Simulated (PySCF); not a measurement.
**Ways to converge the SCF of GeCl3⁻**

The same problem is solved with other solver options, one edit a run.

The runs use PySCF 2.14.0; each script names its method and basis.

2 further runs of the same task are left out: 2 that didn't finish. Runs told in other sessions of the task aren't counted.

### 1 The system as given

GeCl3⁻: 4 atoms, charge -1, spin multiplicity 1.

Bond lengths: Ge1–Cl2 2.428 Å, Ge1–Cl3 2.428 Å, Ge1–Cl4 2.428 Å. Angles: Cl2–Ge1–Cl3 98.7°, Cl2–Ge1–Cl4 98.7°, Cl3–Ge1–Cl4 98.7°.

Geometry (Å):

```xyz
4
Cl3Ge
Ge    0.0000    0.0000    0.6876
Cl    2.1275    0.0000   -0.4830
Cl   -1.0637    1.8425   -0.4830
Cl   -1.0638   -1.8425   -0.4830
```

### 2 The base run

input.py

```python
from pyscf import gto, dft

mol = gto.M(
    atom='Ge 0 0 0.6876; Cl 2.1275 0 -0.483; Cl -1.0637 1.8425 -0.483; Cl -1.0638 -1.8425 -0.483',
    basis='6-31g',
    charge=-1,
    spin=0,
    verbose=3,
)
mf = dft.RKS(mol, xc='blyp')
mf = mf.density_fit(auxbasis='def2-universal-jkfit')
mf.kernel()
mf.analyze()
print('orbital energies (hartree):', mf.mo_energy[..., max(0, mol.nelec[1]-3):mol.nelec[0]+3].round(4))
```

Command:

```bash
OMP_NUM_THREADS=1 python input.py
```

Its log is not repeated here.

It gives: E(SCF) = -3457.439785 Eh.

The dipole of an ion depends on the origin.

### 3 Convergence threshold 1e-07 hartree

Run 1 changes convergence threshold: default → 1e-07 hartree.

input.py: that of step 2 with these lines changed.

```diff
@@ -11,2 +11,3 @@
 mf = mf.density_fit(auxbasis='def2-universal-jkfit')
+mf.conv_tol = 1e-07
 mf.kernel()
```

Command:

```bash
OMP_NUM_THREADS=1 python input.py
```

Output:

```text
converged SCF energy = -3457.43978528921
**** MO energy ****
MO #1   energy= -396.972122422693  occ= 2
MO #2   energy= -100.531609515672  occ= 2
MO #3   energy= -100.531562483597  occ= 2
MO #4   energy= -100.531546187559  occ= 2
MO #5   energy= -49.0070016919716  occ= 2
MO #6   energy= -43.6349900989796  occ= 2
MO #7   energy= -43.6349899856437  occ= 2
MO #8   energy= -43.6343036480938  occ= 2
MO #9   energy= -8.97518526230267  occ= 2
MO #10  energy= -8.97507611393811  occ= 2
MO #11  energy= -8.97505395474632  occ= 2
MO #12  energy= -6.80531864367574  occ= 2
MO #13  energy= -6.80528880471814  occ= 2
MO #14  energy= -6.80527363947401  occ= 2
MO #15  energy= -6.79913351853881  occ= 2
MO #16  energy= -6.79911831507694  occ= 2
MO #17  energy= -6.79909796231243  occ= 2
MO #18  energy= -6.79907828118112  occ= 2
MO #19  energy= -6.79906781784838  occ= 2
MO #20  energy= -6.79906057425279  occ= 2
MO #21  energy= -5.79455027070555  occ= 2
MO #22  energy= -4.01497950118825  occ= 2
MO #23  energy= -4.01497918483627  occ= 2
MO #24  energy= -4.01232074685957  occ= 2
MO #25  energy= -0.902822346837175 occ= 2
MO #26  energy= -0.902806752488893 occ= 2
MO #27  energy= -0.899983656362602 occ= 2
MO #28  energy= -0.899980050479166 occ= 2
MO #29  energy= -0.89871085418153  occ= 2
MO #30  energy= -0.546658083716451 occ= 2
MO #31  energy= -0.52930144142821  occ= 2
MO #32  energy= -0.529288637905989 occ= 2
MO #33  energy= -0.284855421068042 occ= 2
MO #34  energy= -0.145516052228113 occ= 2
MO #35  energy= -0.145508481699463 occ= 2
MO #36  energy= -0.116410137885587 occ= 2
MO #37  energy= -0.0953842885194682 occ= 2
MO #38  energy= -0.0953803410126352 occ= 2
MO #39  energy= -0.0837085493065714 occ= 2
MO #40  energy= -0.0836988800927752 occ= 2
MO #41  energy= -0.0787736903036831 occ= 2
MO #42  energy= -0.059922933644335 occ= 2
MO #43  energy= 0.0967032563291998 occ= 0
MO #44  energy= 0.106226335322068  occ= 0
MO #45  energy= 0.10622774733466   occ= 0
MO #46  energy= 0.275084723165708  occ= 0
MO #47  energy= 0.308021864919541  occ= 0
MO #48  energy= 0.308023792647059  occ= 0
MO #49  energy= 0.318042503263275  occ= 0
MO #50  energy= 0.549298285612272  occ= 0
MO #51  energy= 0.549305573128072  occ= 0
MO #52  energy= 0.555261024519619  occ= 0
MO #53  energy= 0.555265674901711  occ= 0
MO #54  energy= 0.55751753024762   occ= 0
MO #55  energy= 0.611781497444503  occ= 0
MO #56  energy= 0.661378112272662  occ= 0
MO #57  energy= 0.665104818593557  occ= 0
MO #58  energy= 0.6651118079511    occ= 0
MO #59  energy= 0.756931432802831  occ= 0
MO #60  energy= 0.75695107571065   occ= 0
MO #61  energy= 0.939838652678909  occ= 0
MO #62  energy= 2.81687606097929   occ= 0
MO #63  energy= 2.81688011661459   occ= 0
MO #64  energy= 2.82344701216926   occ= 0
MO #65  energy= 2.87000011056151   occ= 0
MO #66  energy= 2.8700069760458    occ= 0
 ** Mulliken atomic charges  **
charge of    0Ge =      0.35423
charge of    1Cl =     -0.45137
charge of    2Cl =     -0.45138
charge of    3Cl =     -0.45148

WARN: System has nonzero charge -1; the dipole moment is origin-dependent.
Location of origin: [0. 0. 0.]

Dipole moment(X, Y, Z, Debye):  0.00064,  0.00104,  3.44428
orbital energies (hartree): [-0.0837 -0.0788 -0.0599  0.0967  0.1062  0.1062]
```

Run time: 10 s. Hardware: 1 thread of Arm Neoverse N1, shared host.

Result: E(SCF) = -3457.439785 Eh (no change).

### 4 Initial guess 1e

Run 2 changes initial guess: minao → 1e.

input.py: that of step 2 with these lines changed.

```diff
@@ -11,2 +11,3 @@
 mf = mf.density_fit(auxbasis='def2-universal-jkfit')
+mf.init_guess = '1e'
 mf.kernel()
```

Command:

```bash
OMP_NUM_THREADS=1 python input.py
```

Output:

```text
converged SCF energy = -3457.43978529284
**** MO energy ****
MO #1   energy= -396.972133636693  occ= 2
MO #2   energy= -100.531590662753  occ= 2
MO #3   energy= -100.531558221859  occ= 2
MO #4   energy= -100.531555962195  occ= 2
MO #5   energy= -49.0070122725053  occ= 2
MO #6   energy= -43.6350007720089  occ= 2
MO #7   energy= -43.635000700577   occ= 2
MO #8   energy= -43.6343143278349  occ= 2
MO #9   energy= -8.97517884427864  occ= 2
MO #10  energy= -8.97506439223176  occ= 2
MO #11  energy= -8.97506166670721  occ= 2
MO #12  energy= -6.80530045461047  occ= 2
MO #13  energy= -6.80529293086485  occ= 2
MO #14  energy= -6.80527686758668  occ= 2
MO #15  energy= -6.79911232875033  occ= 2
MO #16  energy= -6.79910520876479  occ= 2
MO #17  energy= -6.79910471938861  occ= 2
MO #18  energy= -6.79907275124683  occ= 2
MO #19  energy= -6.7990711682878   occ= 2
MO #20  energy= -6.79906895130185  occ= 2
MO #21  energy= -5.79455915996864  occ= 2
MO #22  energy= -4.01498833064872  occ= 2
MO #23  energy= -4.01498800576015  occ= 2
MO #24  energy= -4.01232955894586  occ= 2
MO #25  energy= -0.902830886748535 occ= 2
MO #26  energy= -0.902815426106489 occ= 2
MO #27  energy= -0.899992334043979 occ= 2
MO #28  energy= -0.899988632344179 occ= 2
MO #29  energy= -0.898719485413973 occ= 2
MO #30  energy= -0.546657502141206 occ= 2
MO #31  energy= -0.529295613982639 occ= 2
MO #32  energy= -0.529292276348118 occ= 2
MO #33  energy= -0.284858176674153 occ= 2
MO #34  energy= -0.145513343916654 occ= 2
MO #35  energy= -0.145511247108077 occ= 2
MO #36  energy= -0.11641021220145  occ= 2
MO #37  energy= -0.0953826137353109 occ= 2
MO #38  energy= -0.0953801120752087 occ= 2
MO #39  energy= -0.083703268753133 occ= 2
MO #40  energy= -0.0837021405809185 occ= 2
MO #41  energy= -0.078772598951514 occ= 2
MO #42  energy= -0.0599232588838676 occ= 2
MO #43  energy= 0.0967009495273481 occ= 0
MO #44  energy= 0.106224835715458  occ= 0
MO #45  energy= 0.106225155229312  occ= 0
MO #46  energy= 0.275083002774559  occ= 0
MO #47  energy= 0.308020213832584  occ= 0
MO #48  energy= 0.308021318689799  occ= 0
MO #49  energy= 0.318040891436995  occ= 0
MO #50  energy= 0.549302263154858  occ= 0
MO #51  energy= 0.549303602372803  occ= 0
MO #52  energy= 0.555260678688074  occ= 0
MO #53  energy= 0.555267021871457  occ= 0
MO #54  energy= 0.557518181985545  occ= 0
MO #55  energy= 0.61178199960356   occ= 0
MO #56  energy= 0.661378803767219  occ= 0
MO #57  energy= 0.665107743092993  occ= 0
MO #58  energy= 0.665110003580833  occ= 0
MO #59  energy= 0.756935352894492  occ= 0
MO #60  energy= 0.756946555695124  occ= 0
MO #61  energy= 0.939838598542012  occ= 0
MO #62  energy= 2.81686841572138   occ= 0
MO #63  energy= 2.81687265897997   occ= 0
MO #64  energy= 2.82343947561734   occ= 0
MO #65  energy= 2.86999267737609   occ= 0
MO #66  energy= 2.86999951078906   occ= 0
 ** Mulliken atomic charges  **
charge of    0Ge =      0.35419
charge of    1Cl =     -0.45139
charge of    2Cl =     -0.45139
charge of    3Cl =     -0.45141

WARN: System has nonzero charge -1; the dipole moment is origin-dependent.
Location of origin: [0. 0. 0.]

Dipole moment(X, Y, Z, Debye):  0.00010,  0.00016,  3.44405
orbital energies (hartree): [-0.0837 -0.0788 -0.0599  0.0967  0.1062  0.1062]
```

Run time: 21 s. Hardware: 1 thread of Arm Neoverse N1, shared host.

This run: E(SCF) = -3457.439785 Eh (no change).

### 5 Damping 0.5

Run 3 changes damping: none → 0.5.

input.py: that of step 2 with these lines changed.

```diff
@@ -11,2 +11,4 @@
 mf = mf.density_fit(auxbasis='def2-universal-jkfit')
+mf.damp = 0.5
+mf.diis_start_cycle = 8
 mf.kernel()
```

Command:

```bash
OMP_NUM_THREADS=1 python input.py
```

Output:

```text
converged SCF energy = -3457.43978529278
**** MO energy ****
MO #1   energy= -396.972132412925  occ= 2
MO #2   energy= -100.531594407231  occ= 2
MO #3   energy= -100.531562023326  occ= 2
MO #4   energy= -100.531559624057  occ= 2
MO #5   energy= -49.0070110004293  occ= 2
MO #6   energy= -43.6349995301078  occ= 2
MO #7   energy= -43.634999459103   occ= 2
MO #8   energy= -43.6343130794964  occ= 2
MO #9   energy= -8.97518189998259  occ= 2
MO #10  energy= -8.97506750342361  occ= 2
MO #11  energy= -8.97506465916138  occ= 2
MO #12  energy= -6.80530370196362  occ= 2
MO #13  energy= -6.80529602789525  occ= 2
MO #14  energy= -6.80527997359841  occ= 2
MO #15  energy= -6.79911541579809  occ= 2
MO #16  energy= -6.7991083077822   occ= 2
MO #17  energy= -6.79910786545133  occ= 2
MO #18  energy= -6.79907583470849  occ= 2
MO #19  energy= -6.79907433189277  occ= 2
MO #20  energy= -6.7990720256586   occ= 2
MO #21  energy= -5.7945570362296   occ= 2
MO #22  energy= -4.01498620139262  occ= 2
MO #23  energy= -4.0149858766453   occ= 2
MO #24  energy= -4.01232738657416  occ= 2
MO #25  energy= -0.902828752158953 occ= 2
MO #26  energy= -0.902813287706426 occ= 2
MO #27  energy= -0.899990171222312 occ= 2
MO #28  energy= -0.899986472747885 occ= 2
MO #29  energy= -0.898717306474518 occ= 2
MO #30  energy= -0.546658659056961 occ= 2
MO #31  energy= -0.529297045692462 occ= 2
MO #32  energy= -0.52929366109157  occ= 2
MO #33  energy= -0.284857416127927 occ= 2
MO #34  energy= -0.145514076533699 occ= 2
MO #35  energy= -0.145511941930876 occ= 2
MO #36  energy= -0.116410712403934 occ= 2
MO #37  energy= -0.0953838359686453 occ= 2
MO #38  energy= -0.0953813034143013 occ= 2
MO #39  energy= -0.0837045156131664 occ= 2
MO #40  energy= -0.0837033974363051 occ= 2
MO #41  energy= -0.0787738973091905 occ= 2
MO #42  energy= -0.0599234865003981 occ= 2
MO #43  energy= 0.0967015566102516 occ= 0
MO #44  energy= 0.106225634740438  occ= 0
MO #45  energy= 0.106225986725677  occ= 0
MO #46  energy= 0.275083886423002  occ= 0
MO #47  energy= 0.308021079246588  occ= 0
MO #48  energy= 0.30802217321969   occ= 0
MO #49  energy= 0.318041317127297  occ= 0
MO #50  energy= 0.549301225806877  occ= 0
MO #51  energy= 0.549302588797245  occ= 0
MO #52  energy= 0.555259838051089  occ= 0
MO #53  energy= 0.555266181499896  occ= 0
MO #54  energy= 0.557517317155376  occ= 0
MO #55  energy= 0.611781223326339  occ= 0
MO #56  energy= 0.661377926418052  occ= 0
MO #57  energy= 0.665107019274895  occ= 0
MO #58  energy= 0.665109258731564  occ= 0
MO #59  energy= 0.756934855394954  occ= 0
MO #60  energy= 0.756946050011206  occ= 0
MO #61  energy= 0.939838080187108  occ= 0
MO #62  energy= 2.81687069860899   occ= 0
MO #63  energy= 2.81687493453016   occ= 0
MO #64  energy= 2.82344180111804   occ= 0
MO #65  energy= 2.86999490722766   occ= 0
MO #66  energy= 2.87000174284606   occ= 0
 ** Mulliken atomic charges  **
charge of    0Ge =      0.35422
charge of    1Cl =     -0.45140
charge of    2Cl =     -0.45140
charge of    3Cl =     -0.45142

WARN: System has nonzero charge -1; the dipole moment is origin-dependent.
Location of origin: [0. 0. 0.]

Dipole moment(X, Y, Z, Debye):  0.00010,  0.00016,  3.44423
orbital energies (hartree): [-0.0837 -0.0788 -0.0599  0.0967  0.1062  0.1062]
```

It took 14 s on 1 thread of Arm Neoverse N1, shared host.

Outcome: E(SCF) = -3457.439785 Eh (no change).

The script also starts DIIS later, which adds to the count of cycles.

### 6 Side by side

| run | E(SCF) (hartree) | from base (eV) | gap (eV) |
| --- | --- | --- | --- |
| base | -3457.439785 | 0 | 4.26 |
| convergence threshold 1e-07 hartree | -3457.439785 | 0.0000 | 4.26 |
| initial guess 1e | -3457.439785 | 0.0000 | 4.26 |
| damping 0.5 | -3457.439785 | 0.0000 | 4.26 |

Wall time on 1 thread of Arm Neoverse N1, shared host, start-up included: base 12 s; convergence threshold 1e-07 hartree 10 s; initial guess 1e 21 s; damping 0.5 14 s.

**Reading.** With convergence threshold 1e-07 hartree or initial guess 1e or damping 0.5 the SCF ends at the base energy.
